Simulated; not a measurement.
# IrO: magnetic states, part 2 of 4

The task, for IrO: relax the cell, then find which magnetic order is lowest.

DFT PBE, scalar-relativistic, plane waves, PAW for the base; runs at other levels say so in their headings and inputs. Earlier steps stand in the parts before. Steps at another level of theory say so in their titles or inputs.

**4. The relaxation**

Contents of input.yaml:

```yaml
crystal:
  lattice:
    - [3.1947034775, 0.0, 0.0]
    - [-1.5973517388, 2.7666943691, 0.0]
    - [0.0, 0.0, 5.4137025301]
  atoms:
    - { symbol: Ir, position: [0.0, 0.0, 0.0] }
    - { symbol: Ir, position: [0.0, 0.0, 0.5] }
    - { symbol: O, position: [0.3333333333, 0.6666666667, 0.25] }
    - { symbol: O, position: [0.6666666667, 0.3333333333, 0.75] }
basis:
  ecutwfc: 420
kpoints:
  mp_grid: { grid: [18, 18, 8] }
hamiltonian:
  xc: pbe
scf:
  occupations: { method: gaussian, width: 0.1 }
output:
  forces: true
  stress: true
  eigenvalues: true
relax:
  adjacent_minimum: "off"
  f_tol: 0.01
  max_steps: 80
  cell: { stress_tol: 0.05 }
```

Run with:

```bash
> dft run input.yaml --threads 1 --pin off --max-ram 2560MiB --backend cpu --events-out ev --progress --plain --runs-dir out
```

What it wrote:

```text
Warning: RAYON_NUM_THREADS=1 ignored (pool sized by the plan → 1); use --threads N
Engine: dft, x86_64-unknown-linux-gnu
Pseudopotentials: kind: paw
Pseudopotential: Ir, paw, valence charge 17, recommended cutoff 420 eV (normal), Ir.paw
Pseudopotential: O, paw, valence charge 6, recommended cutoff 420 eV (normal), O.paw
Functional definition: PBE
  parameter kappa = 0.804
  parameter beta = 0.06672455060314922
  exchange = pbe_x(kappa = kappa, mu = beta*pi^2/3)
  correlation = pbe_c(beta = beta)
Crystal: 4 atoms, lattice volume = 47.850 Å³
Basis set: ecut = 420 eV, 955 PW (Γ), exchange–correlation on 48×48×80 points (8 copies of the dense FFT grid, shifted against one another)
Bands: 28, of which v1, the nominal top of the filled ones, is band 23 counted from 1 (22 counted from 0)
Symmetry: 24 space group operations
Space group: P63/mmc (ITA 194), of the structure as read, at distance tolerance 3.6e-5 Å
k-points: 185 of 2592
Non-local potential: Ir, projectors of the file, l = 0: 3, l = 1: 2, l = 2: 2, l = 3: 1
Non-local potential: O, projectors of the file, l = 0: 2, l = 1: 2, l = 2: 1
PAW form: soft (Blöchl's): semilocal exchange-correlation on the pseudo side does not see the compensation charge
PAW one-centre angular grid: Ir, 590 points (default); XC on 64 Gauss nodes
PAW one-centre angular grid: O, 110 points (default); XC on 64 Gauss nodes
Initial density: superposition of atomic densities (neutral atoms: chi_scale 0, normalization atom), corrected by the library's trained network
Initial wavefunctions: pseudopotential atomic-orbital guess
Functional: x = pbe(κ = 0.804, μ = 0.2195149727645171), c = pbe(β = 0.06672455060314922)
SCF iter   1: F=—  HF=-24997.151379 eV  |F-HF|=—  |Δ(HF+E_count)|=         —  Δρ=1.10e-2  dr2=2.35e-2  ethr=1.77e-3  ⟨swp⟩=4.7  Hψ=17795  notcnv=0
preconditioner: auto → Kerker (q_TF=auto, 2.710 Å⁻¹)  [metal: Δε(μ)=0.006 eV  Ē_g=8.313 eV  σ=0.100 eV  W_gap=0.03  n_scr=22 (ndim 8)  ℏωp=29.4 eV  f_vac=0.002  D(μ)=4.15/eV (n_scr^D=42)]
SCF iter   2: F=—  HF=-24997.148908 eV  |F-HF|=—  |Δ(HF+E_count)|=   2.47e-3  Δρ=5.24e-3  dr2=6.09e-3  ethr=5.11e-5  ⟨swp⟩=2.2  Hψ=8276  notcnv=0
SCF iter   3: F=—  HF=-24997.148072 eV  |F-HF|=—  |Δ(HF+E_count)|=   8.36e-4  Δρ=8.24e-4  dr2=3.70e-4  ethr=1.32e-5  ⟨swp⟩=2.1  Hψ=7889  notcnv=0
SCF iter   4: F=—  HF=-24997.148045 eV  |F-HF|=—  |Δ(HF+E_count)|=   2.67e-5  Δρ=2.52e-4  dr2=2.65e-5  ethr=8.05e-7  ⟨swp⟩=2.0  Hψ=7757  notcnv=0
SCF iter   5: F=—  HF=-24997.148039 eV  |F-HF|=—  |Δ(HF+E_count)|=   5.91e-6  Δρ=5.67e-5  dr2=1.42e-6  ethr=5.76e-8  ⟨swp⟩=2.3  Hψ=7276  notcnv=0
SCF iter   6: F=—  HF=-24997.148040 eV  |F-HF|=—  |Δ(HF+E_count)|=   8.08e-7  Δρ=1.83e-5  dr2=1.97e-7  ethr=3.10e-9  ⟨swp⟩=2.3  Hψ=7064  notcnv=0
SCF iter   7: F=-24997.148040 eV  HF=-24997.148040 eV  |F-HF|=3.06e-9  |Δ(HF+E_count)|=   1.29e-7  Δρ=4.00e-6  dr2=6.13e-9  ethr=2.17e-10  ⟨swp⟩=4.9  Hψ=17832  notcnv=0
SCF 1 converged in 7 iterations: F = -24997.148040 eV  dr2 = 6.13e-9
relax step   1: F+E_penalty+E_count = -24997.14804020 eV  Δ(F+E_penalty+E_count) = +0.000e0 eV  max|allowed force component| = 3.701e-17 eV/Å  Δτ_max = 0.0000 Å  P = -0.474 GPa  Ω = 47.850 Å³  (7 SCF iters, dr2 threshold 1.00e-7 eV, accepted)
Crystal: 4 atoms, lattice volume = 47.838 Å³
Basis set: ecut = 420 eV, 953 PW (Γ), exchange–correlation on 48×48×80 points (8 copies of the dense FFT grid, shifted against one another)
Initial density: handed on by an earlier stage of this run
Initial wavefunctions: those handed on with the density
iter 1 solved again at ethr=5.97e-6 eV; its pass at ethr=3.10e-3 eV (dr2=2.74e-3 eV) is discarded
SCF iter   1: F=—  HF=-24997.153901 eV  |F-HF|=—  |Δ(HF+E_count)|=         —  Δρ=3.09e-3  dr2=3.07e-3  ethr=5.97e-6  ⟨swp⟩=2.0  Hψ=26727  notcnv=0
preconditioner: auto → Kerker (q_TF=auto, 2.711 Å⁻¹)  [metal: Δε(μ)=0.002 eV  Ē_g=8.336 eV  σ=0.100 eV  W_gap=0.01  n_scr=22 (ndim 8)  ℏωp=29.4 eV  f_vac=0.000  D(μ)=4.28/eV (n_scr^D=42)]
SCF iter   2: F=—  HF=-24997.153316 eV  |F-HF|=—  |Δ(HF+E_count)|=   5.85e-4  Δρ=1.61e-3  dr2=9.91e-4  ethr=5.97e-6  ⟨swp⟩=1.0  Hψ=5180  notcnv=0
SCF iter   3: F=—  HF=-24997.153046 eV  |F-HF|=—  |Δ(HF+E_count)|=   2.70e-4  Δρ=2.80e-4  dr2=3.16e-5  ethr=2.15e-6  ⟨swp⟩=2.2  Hψ=7587  notcnv=0
SCF iter   4: F=—  HF=-24997.153039 eV  |F-HF|=—  |Δ(HF+E_count)|=   6.96e-6  Δρ=5.60e-5  dr2=1.02e-6  ethr=6.87e-8  ⟨swp⟩=2.1  Hψ=8998  notcnv=0
iter 5 did not close the SCF: its close was put off for the readings that it lacked (scf_convergence_deferred on its scf_iter line)
SCF iter   5: F=-24997.153039 eV  HF=-24997.153039 eV  |F-HF|=6.58e-9  |Δ(HF+E_count)|=   3.53e-7  Δρ=1.28e-5  dr2=4.39e-8  ethr=2.21e-9  ⟨swp⟩=2.8  Hψ=8323  notcnv=0
SCF iter   6: F=-24997.153039 eV  HF=-24997.153039 eV  |F-HF|=1.44e-9  |Δ(HF+E_count)|=   1.74e-8  Δρ=2.43e-6  dr2=1.41e-9  ethr=9.54e-11  ⟨swp⟩=1.4  Hψ=16272  notcnv=0
SCF 2 converged in 6 iterations: F = -24997.153039 eV  dr2 = 1.41e-9
relax step   2: F+E_penalty+E_count = -24997.15303907 eV  Δ(F+E_penalty+E_count) = -4.999e-3 eV  max|allowed force component| = 1.931e-16 eV/Å  Δτ_max = 0.0000 Å  P = +0.488 GPa  Ω = 47.838 Å³  energy of the carried Pulay correction = +5.113e-5 eV  (6 SCF iters, dr2 threshold 4.00e-7 eV, accepted)
Crystal: 4 atoms, lattice volume = 48.001 Å³
iter 1 solved again at ethr=2.65e-7 eV; its pass at ethr=3.10e-3 eV (dr2=1.22e-4 eV) is discarded
SCF iter   1: F=—  HF=-24997.153077 eV  |F-HF|=—  |Δ(HF+E_count)|=         —  Δρ=1.01e-3  dr2=2.74e-4  ethr=2.65e-7  ⟨swp⟩=3.0  Hψ=25099  notcnv=0
eigensolver tolerance schedule calibrated: the retry pair's looser diagonalisation under-reported the residual by θ = 0.56 (0.14/decade); ethr = c·dr2/N_el runs at the constant in force after the calibration composes with the one it found (an armed cap, an earlier calibration), c = 5.4e-2
preconditioner: auto → Kerker (q_TF=auto, 2.709 Å⁻¹)  [metal: Δε(μ)=0.005 eV  Ē_g=8.316 eV  σ=0.100 eV  W_gap=0.03  n_scr=22 (ndim 8)  ℏωp=29.4 eV  f_vac=0.000  D(μ)=4.30/eV (n_scr^D=42)]
SCF iter   2: F=—  HF=-24997.153025 eV  |F-HF|=—  |Δ(HF+E_count)|=   5.18e-5  Δρ=5.24e-4  dr2=8.47e-5  ethr=2.65e-7  ⟨swp⟩=1.0  Hψ=5180  notcnv=0
SCF iter   3: F=—  HF=-24997.153004 eV  |F-HF|=—  |Δ(HF+E_count)|=   2.06e-5  Δρ=8.56e-5  dr2=3.17e-6  ethr=9.85e-8  ⟨swp⟩=2.9  Hψ=9443  notcnv=0
iter 4 did not close the SCF: its close was put off for the readings that it lacked (scf_convergence_deferred on its scf_iter line)
SCF iter   4: F=-24997.153004 eV  HF=-24997.153004 eV  |F-HF|=6.41e-8  |Δ(HF+E_count)|=   8.48e-8  Δρ=2.03e-5  dr2=1.27e-7  ethr=3.69e-9  ⟨swp⟩=2.4  Hψ=8486  notcnv=0
iter 5 did not close the SCF: its close was put off for the readings that it lacked (scf_convergence_deferred on its scf_iter line)
SCF iter   5: F=-24997.153004 eV  HF=-24997.153004 eV  |F-HF|=4.18e-9  |Δ(HF+E_count)|=   7.35e-8  Δρ=3.77e-6  dr2=5.16e-9  ethr=1.47e-10  ⟨swp⟩=2.0  Hψ=7839  notcnv=0
SCF iter   6: F=-24997.153004 eV  HF=-24997.153004 eV  |F-HF|=1.82e-10  |Δ(HF+E_count)|=   4.63e-9  Δρ=9.03e-7  dr2=4.04e-10  ethr=6.00e-12  ⟨swp⟩=1.2  Hψ=13804  notcnv=0
SCF 3 converged in 6 iterations: F = -24997.153004 eV  dr2 = 4.04e-10
relax step   3: F+E_penalty+E_count = -24997.15300419 eV  Δ(F+E_penalty+E_count) = +3.488e-5 eV  max|allowed force component| = 4.163e-17 eV/Å  Δτ_max = 0.0000 Å  P = +0.034 GPa  Ω = 48.001 Å³  energy of the carried Pulay correction = -4.700e-4 eV  (6 SCF iters, dr2 threshold 4.00e-7 eV, accepted)
Basis set: ecut = 420 eV, 953 PW (Γ), exchange–correlation on 48×48×72 points (8 copies of the dense FFT grid, shifted against one another)
Initial wavefunctions: pseudopotential atomic-orbital guess (no wavefunctions were taken with the density)
iter 1 solved again at ethr=4.59e-8 eV; its pass at ethr=3.10e-3 eV (dr2=2.11e-5 eV) is discarded
SCF iter   1: F=—  HF=-24997.153734 eV  |F-HF|=—  |Δ(HF+E_count)|=         —  Δρ=1.29e-4  dr2=7.77e-7  ethr=4.59e-8  ⟨swp⟩=3.4  Hψ=32474  notcnv=0
preconditioner: auto → Kerker (q_TF=auto, 2.709 Å⁻¹)  [metal: Δε(μ)=0.004 eV  Ē_g=8.316 eV  σ=0.100 eV  W_gap=0.02  n_scr=22 (ndim 8)  ℏωp=29.4 eV  f_vac=0.000  D(μ)=4.30/eV (n_scr^D=42)]
SCF iter   2: F=—  HF=-24997.153719 eV  |F-HF|=—  |Δ(HF+E_count)|=   1.56e-5  Δρ=6.55e-5  dr2=1.79e-7  ethr=1.69e-9  ⟨swp⟩=2.4  Hψ=7550  notcnv=0
SCF iter   3: F=—  HF=-24997.153723 eV  |F-HF|=—  |Δ(HF+E_count)|=   3.97e-6  Δρ=4.76e-6  dr2=2.07e-9  ethr=3.90e-10  ⟨swp⟩=2.0  Hψ=7561  notcnv=0
SCF iter   4: F=—  HF=-24997.153723 eV  |F-HF|=—  |Δ(HF+E_count)|=   1.08e-8  Δρ=5.45e-7  dr2=6.42e-11  ethr=4.51e-12  ⟨swp⟩=2.0  Hψ=7845  notcnv=0
iter 5 did not close the SCF: its close was put off for the readings that it lacked (scf_convergence_deferred on its scf_iter line)
SCF iter   5: F=-24997.153723 eV  HF=-24997.153723 eV  |F-HF|=7.28e-12  |Δ(HF+E_count)|=  6.91e-11  Δρ=1.36e-7  dr2=9.65e-12  ethr=1.00e-12  ⟨swp⟩=1.0  Hψ=5180  notcnv=0
iter 6 did not close the SCF: its close was put off for the readings that it lacked (scf_convergence_deferred on its scf_iter line)
SCF iter   6: F=-24997.153723 eV  HF=-24997.153723 eV  |F-HF|=3.64e-12  |Δ(HF+E_count)|=    0.00e0  Δρ=4.18e-8  dr2=8.76e-13  ethr=1.00e-12  ⟨swp⟩=1.0  Hψ=5180  notcnv=0
iter 7 did not close the SCF: its close was put off for the readings that it lacked (scf_convergence_deferred on its scf_iter line)
SCF iter   7: F=-24997.153723 eV  HF=-24997.153723 eV  |F-HF|=7.28e-12  |Δ(HF+E_count)|=  1.09e-11  Δρ=9.85e-9  dr2=3.59e-14  ethr=1.00e-12  ⟨swp⟩=1.0  Hψ=5180  notcnv=0
iter 8 did not close the SCF: its close was put off for the readings that it lacked (scf_convergence_deferred on its scf_iter line)
SCF iter   8: F=-24997.153723 eV  HF=-24997.153723 eV  |F-HF|=3.64e-12  |Δ(HF+E_count)|=  7.28e-12  Δρ=2.06e-9  dr2=2.32e-15  ethr=1.00e-12  ⟨swp⟩=1.0  Hψ=5180  notcnv=0
SCF iter   9: F=-24997.153723 eV  HF=-24997.153723 eV  |F-HF|=7.28e-12  |Δ(HF+E_count)|=    0.00e0  Δρ=5.48e-10  dr2=1.28e-16  ethr=1.00e-12  ⟨swp⟩=1.0  Hψ=11100  notcnv=0
SCF 4 converged in 9 iterations: F = -24997.153723 eV  dr2 = 1.28e-16
relax step   4: F+E_penalty+E_count = -24997.15372282 eV  Δ(F+E_penalty+E_count) = -7.186e-4 eV  max|allowed force component| = 6.245e-17 eV/Å  Δτ_max = 0.0000 Å  P = +0.062 GPa  Ω = 48.001 Å³  stress off target by 1.04e-1 GPa  SCF on the basis re-selected at this cell (its energy is not comparable with the rows above)  (9 SCF iters)
basis re-selected at this cell: Δ(F+E_penalty+E_count) = -7.186e-4 eV, ΔP = +0.028 GPa vs the last step (what re-selecting the basis moved, of the pressure what is left beyond the Pulay correction that the steps carried, after the strain that the cell walked since its last selection, with what the two solves' SCF thresholds leave and, on support functions, any second-order correction that the steps lacked; it is no measure of the basis error at this ecutwfc). The dense FFT grid was sized anew with the basis: this SCF ran on 24×24×36 points, the steps before it on 24×24×40, so part of this shift can come from that change (see relax.cell in the input reference). This SCF's stress stands 1.04e-1 GPa from its target on what of the cell is left free (relax.cell.stress_tol is 5.00e-2 GPa) and its largest allowed force component is 6.25e-17 eV/Å (relax.f_tol is 1.00e-2 eV/Å): not within both, so this SCF does not close the relaxation
Crystal: 4 atoms, lattice volume = 48.030 Å³
iter 1 solved again at ethr=1.58e-8 eV; its pass at ethr=3.10e-3 eV (dr2=7.27e-6 eV) is discarded
SCF iter   1: F=—  HF=-24997.153686 eV  |F-HF|=—  |Δ(HF+E_count)|=         —  Δρ=2.56e-4  dr2=1.76e-5  ethr=1.58e-8  ⟨swp⟩=3.0  Hψ=25332  notcnv=0
eigensolver tolerance schedule calibrated: the retry pair's looser diagonalisation under-reported the residual by θ = 0.59 (0.11/decade); ethr = c·dr2/N_el runs at the constant in force after the calibration composes with the one it found (an armed cap, an earlier calibration), c = 8.2e-2
preconditioner: auto → Kerker (q_TF=auto, 2.709 Å⁻¹)  [metal: Δε(μ)=0.004 eV  Ē_g=8.312 eV  σ=0.100 eV  W_gap=0.02  n_scr=22 (ndim 8)  ℏωp=29.3 eV  f_vac=0.000  D(μ)=4.31/eV (n_scr^D=42)]
SCF iter   2: F=—  HF=-24997.153656 eV  |F-HF|=—  |Δ(HF+E_count)|=   2.99e-5  Δρ=1.33e-4  dr2=5.48e-6  ethr=1.58e-8  ⟨swp⟩=1.0  Hψ=5180  notcnv=0
SCF iter   3: F=—  HF=-24997.153655 eV  |F-HF|=—  |Δ(HF+E_count)|=   1.37e-6  Δρ=2.17e-5  dr2=1.91e-7  ethr=9.71e-9  ⟨swp⟩=2.4  Hψ=7675  notcnv=0
iter 4 did not close the SCF: its close was put off for the readings that it lacked (scf_convergence_deferred on its scf_iter line)
SCF iter   4: F=-24997.153655 eV  HF=-24997.153655 eV  |F-HF|=2.44e-9  |Δ(HF+E_count)|=   1.21e-8  Δρ=4.73e-6  dr2=7.80e-9  ethr=3.40e-10  ⟨swp⟩=2.4  Hψ=8100  notcnv=0
iter 5 did not close the SCF: its close was put off for the readings that it lacked (scf_convergence_deferred on its scf_iter line)
SCF iter   5: F=-24997.153655 eV  HF=-24997.153655 eV  |F-HF|=1.96e-10  |Δ(HF+E_count)|=   3.39e-9  Δρ=1.09e-6  dr2=3.45e-10  ethr=1.38e-11  ⟨swp⟩=2.2  Hψ=8018  notcnv=0
SCF iter   6: F=-24997.153655 eV  HF=-24997.153655 eV  |F-HF|=2.55e-11  |Δ(HF+E_count)|=  2.07e-10  Δρ=2.55e-7  dr2=2.66e-11  ethr=1.00e-12  ⟨swp⟩=1.2  Hψ=14020  notcnv=0
SCF 5 converged in 6 iterations: F = -24997.153655 eV  dr2 = 2.66e-11
relax step   5: F+E_penalty+E_count = -24997.15365468 eV  Δ(F+E_penalty+E_count) = +6.814e-5 eV  max|allowed force component| = 1.885e-16 eV/Å  Δτ_max = 0.0000 Å  P = +0.010 GPa  Ω = 48.030 Å³  energy of the carried Pulay correction = -9.188e-5 eV  (6 SCF iters, dr2 threshold 2.71e-8 eV, accepted)
iter 1 solved again at ethr=4.20e-8 eV; its pass at ethr=3.10e-3 eV (dr2=1.93e-5 eV) is discarded
SCF iter   1: F=—  HF=-24997.153777 eV  |F-HF|=—  |Δ(HF+E_count)|=         —  Δρ=9.05e-6  dr2=5.71e-9  ethr=4.20e-8  ⟨swp⟩=3.5  Hψ=32691  notcnv=0
SCF iter   2: F=—  HF=-24997.153747 eV  |F-HF|=—  |Δ(HF+E_count)|=   3.02e-5  Δρ=4.26e-6  dr2=1.00e-9  ethr=1.24e-11  ⟨swp⟩=2.9  Hψ=10956  notcnv=0
SCF iter   3: F=—  HF=-24997.153747 eV  |F-HF|=—  |Δ(HF+E_count)|=   3.91e-9  Δρ=8.97e-7  dr2=7.78e-11  ethr=2.18e-12  ⟨swp⟩=2.0  Hψ=7728  notcnv=0
iter 4 did not close the SCF: its close was put off for the readings that it lacked (scf_convergence_deferred on its scf_iter line)
SCF iter   4: F=-24997.153747 eV  HF=-24997.153747 eV  |F-HF|=3.64e-12  |Δ(HF+E_count)|=  1.64e-10  Δρ=1.72e-7  dr2=5.87e-12  ethr=1.00e-12  ⟨swp⟩=1.0  Hψ=5180  notcnv=0
iter 5 did not close the SCF: its close was put off for the readings that it lacked (scf_convergence_deferred on its scf_iter line)
SCF iter   5: F=-24997.153747 eV  HF=-24997.153747 eV  |F-HF|=1.09e-11  |Δ(HF+E_count)|=  1.46e-11  Δρ=3.33e-8  dr2=6.27e-13  ethr=1.00e-12  ⟨swp⟩=1.0  Hψ=5180  notcnv=0
iter 6 did not close the SCF: its close was put off for the readings that it lacked (scf_convergence_deferred on its scf_iter line)
SCF iter   6: F=-24997.153747 eV  HF=-24997.153747 eV  |F-HF|=0.00e0  |Δ(HF+E_count)|=  3.64e-12  Δρ=7.79e-9  dr2=2.39e-14  ethr=1.00e-12  ⟨swp⟩=1.0  Hψ=5180  notcnv=0
iter 7 did not close the SCF: its close was put off for the readings that it lacked (scf_convergence_deferred on its scf_iter line)
SCF iter   7: F=-24997.153747 eV  HF=-24997.153747 eV  |F-HF|=3.64e-12  |Δ(HF+E_count)|=  3.64e-12  Δρ=1.97e-9  dr2=8.23e-16  ethr=1.00e-12  ⟨swp⟩=1.0  Hψ=5180  notcnv=0
SCF iter   8: F=-24997.153747 eV  HF=-24997.153747 eV  |F-HF|=0.00e0  |Δ(HF+E_count)|=  3.64e-12  Δρ=4.69e-10  dr2=6.44e-17  ethr=1.00e-12  ⟨swp⟩=1.0  Hψ=11100  notcnv=0
SCF 6 converged in 8 iterations: F = -24997.153747 eV  dr2 = 6.44e-17
relax step   6: F+E_penalty+E_count = -24997.15374722 eV  Δ(F+E_penalty+E_count) = -9.254e-5 eV  max|allowed force component| = 1.931e-16 eV/Å  Δτ_max = 0.0000 Å  P = +0.010 GPa  Ω = 48.030 Å³  stress off target by 1.29e-2 GPa  SCF on the basis re-selected at this cell (its energy is not comparable with the rows above)  (8 SCF iters)
basis re-selected at this cell: Δ(F+E_penalty+E_count) = -9.254e-5 eV, ΔP = +0.001 GPa vs the last step (what re-selecting the basis moved, of the pressure what is left beyond the Pulay correction that the steps carried, after the strain that the cell walked since its last selection, with what the two solves' SCF thresholds leave and, on support functions, any second-order correction that the steps lacked; it is no measure of the basis error at this ecutwfc). This SCF's stress stands 1.29e-2 GPa from its target on what of the cell is left free (relax.cell.stress_tol is 5.00e-2 GPa) and its largest allowed force component is 1.93e-16 eV/Å (relax.f_tol is 1.00e-2 eV/Å): within both
SCF converged after 8 iterations
Free energy (F): -24997.153747 eV
Harris-Foulkes:  -24997.153747 eV  (|F-HF|=0.00e0)
Internal energy: -24997.132190 eV  (E = F + TS)
E sigma→0 (E₀):  -24997.142968 eV
Entropy (-TS):   -0.021558 eV (-5.389 meV/atom)
Fermi energy:    17.303464 eV
--- Per-component energies (eV) ---
  E_band       = -340.672914
  E_kinetic    = 1594.091028
  E_local      = -3270.464752  (includes V_loc(G=0)·N_el)
  E_nonlocal   = 245.245417
  E_hartree    = 1203.349210
  E_xc         = -678.636530
  E_vxc        = -781.883723  (∫ρ·V_xc dr)
  E_paw        = -18762.029815  (= ΣΔE_a)
  E_vpaw       = -534.364070  (= ΣTr[D̂ρ^β])
  E_aug_tail   = 0.004765  (compensation charges beyond the density's cutoff)
  E_ewald      = -5328.691513
  E_smearing   = -0.021558  (= −TS)
  E_closure    = -0.000000  (closes the sum)
  Σ components = -24997.153747   (vs F -24997.153747, Δ=0.00e0)
--- Forces (eV/Å), atoms counted from 1 ---
  atom   1  Ir     0.00000000     0.00000000    -0.00000000
  atom   2  Ir     0.00000000     0.00000000     0.00000000
  atom   3  O     -0.00000000     0.00000000    -0.00000000
  atom   4  O      0.00000000    -0.00000000     0.00000000
  max |Σ_I F_I| component: 2.31e-17 eV/Å
--- Stress (GPa, compression-positive) ---
        0.012929      -0.000000      -0.000000
       -0.000000       0.012929       0.000000
       -0.000000       0.000000       0.005572
  P = ⅓ Tr σ = 0.0105 GPa (0.105 kbar)
--- Band table (eV; the first three rows and the last of 185) ---
  k-point 0: bands = ["-74.7442", "-74.7155", "-32.1575", "-31.6460", "-31.5245", "-31.5245", "-31.4746", "-31.4746", "-3.3165", "-2.3388", "8.5706", "10.3619", "10.3619", "12.0231", "12.8549", "12.9338", "12.9338", "14.5566", "14.5566", "15.1118", "15.1118", "15.5275", "17.1677", "17.1677", "18.3403", "19.0057", "19.0057", "21.3899"]
  k-point 1: bands = ["-74.7431", "-74.7166", "-32.1386", "-31.6660", "-31.5226", "-31.5226", "-31.4765", "-31.4765", "-3.2818", "-2.3794", "8.6749", "10.4239", "10.4239", "11.9879", "12.7278", "12.7278", "12.7289", "14.6176", "14.6176", "15.2951", "15.2951", "15.8887", "17.1126", "17.1126", "17.9986", "18.9113", "18.9113", "21.0487"]
  k-point 2: bands = ["-74.7400", "-74.7197", "-32.0845", "-31.7228", "-31.5172", "-31.5172", "-31.4820", "-31.4820", "-3.1821", "-2.4929", "8.9785", "10.6071", "10.6071", "11.5102", "12.2751", "12.2751", "12.9983", "14.7946", "14.7946", "15.6024", "15.6024", "16.6886", "17.0550", "17.0550", "17.0957", "18.6394", "18.6394", "20.3332"]
  k-point 184: bands = ["-74.7261", "-74.7261", "-31.8897", "-31.8897", "-31.5674", "-31.5674", "-31.5655", "-31.5655", "-2.4525", "-2.4525", "9.9708", "9.9708", "10.5220", "10.5220", "10.7615", "10.7615", "15.3806", "15.3806", "15.6316", "15.6316", "16.6682", "16.6682", "16.6853", "16.6853", "19.4061", "19.4061", "22.7706", "22.7706"]
--- Relaxed structure (4 steps of the walk, 4 accepted, 2 SCFs on fresh bases) ---
  F+E_penalty+E_count = -24997.15374722 eV   max|allowed force component| = 1.931e-16 eV/Å   (the final SCF, on the basis selected at the relaxed cell)
  cell:  # Å, volume = 48.0300 Å³
    - [3.2230464679375688, 2.912365265317604e-11, -2.927214026902913e-19]
    - [-1.6115232339940062, 2.7912401187970803, 1.4636070134743857e-19]
    - [-4.960418422279877e-19, 3.8292310145035105e-33, 5.338865184727379]
  atoms:
    - { symbol: Ir, position: [-9.184407470678046e-36, -1.3188064810170241e-35, 2.4685182601294726e-51] }
    - { symbol: Ir, position: [3.611118645726067e-35, 2.3249062706550234e-35, 0.4999999999999999] }
    - { symbol: O, position: [0.33333333333333326, 0.6666666666666667, 0.24999999999999994] }
    - { symbol: O, position: [0.6666666666666666, 0.3333333333333333, 0.7499999999999999] }
```

Run time: 35 s. Hardware: 1 thread of Intel Xeon 6975P-C (Granite Rapids), shared host; peak memory 0.53 GiB.

Relaxation path:

```csv
step,E - E(step 1) (eV/cell),largest force component (eV/Å),pressure (GPa),volume (Å³)
1,0.0000,0.0000,-0.47,47.85
2,-0.0050,0.0000,0.49,47.84
3,-0.0050,0.0000,0.03,48.00
4,-0.0057,0.0000,0.06,48.00
5,-0.0056,0.0000,0.01,48.03
6,-0.0057,0.0000,0.01,48.03
```

Step 1 is the start. Steps 4, 6 each repeat the geometry before them on a plane-wave basis chosen anew, so the energy can jump there without any move.

|  | before | after | change |
| --- | --- | --- | --- |
| a (Å) | 3.195 | 3.223 | +0.9 % |
| b (Å) | 3.195 | 3.223 | +0.9 % |
| c (Å) | 5.414 | 5.339 | -1.4 % |
| volume (Å³/atom) | 11.96 | 12.01 | +0.4 % |
| shortest distance (Å) | 2.288 | 2.290 | +0.1 % |
| space group (0.01 Å) | P6_3/mmc | P6_3/mmc | same |

Forces and stress were held to the start's 24 operations: a distortion of lower symmetry was not tested.

(Part 2 of 4 ends here.)
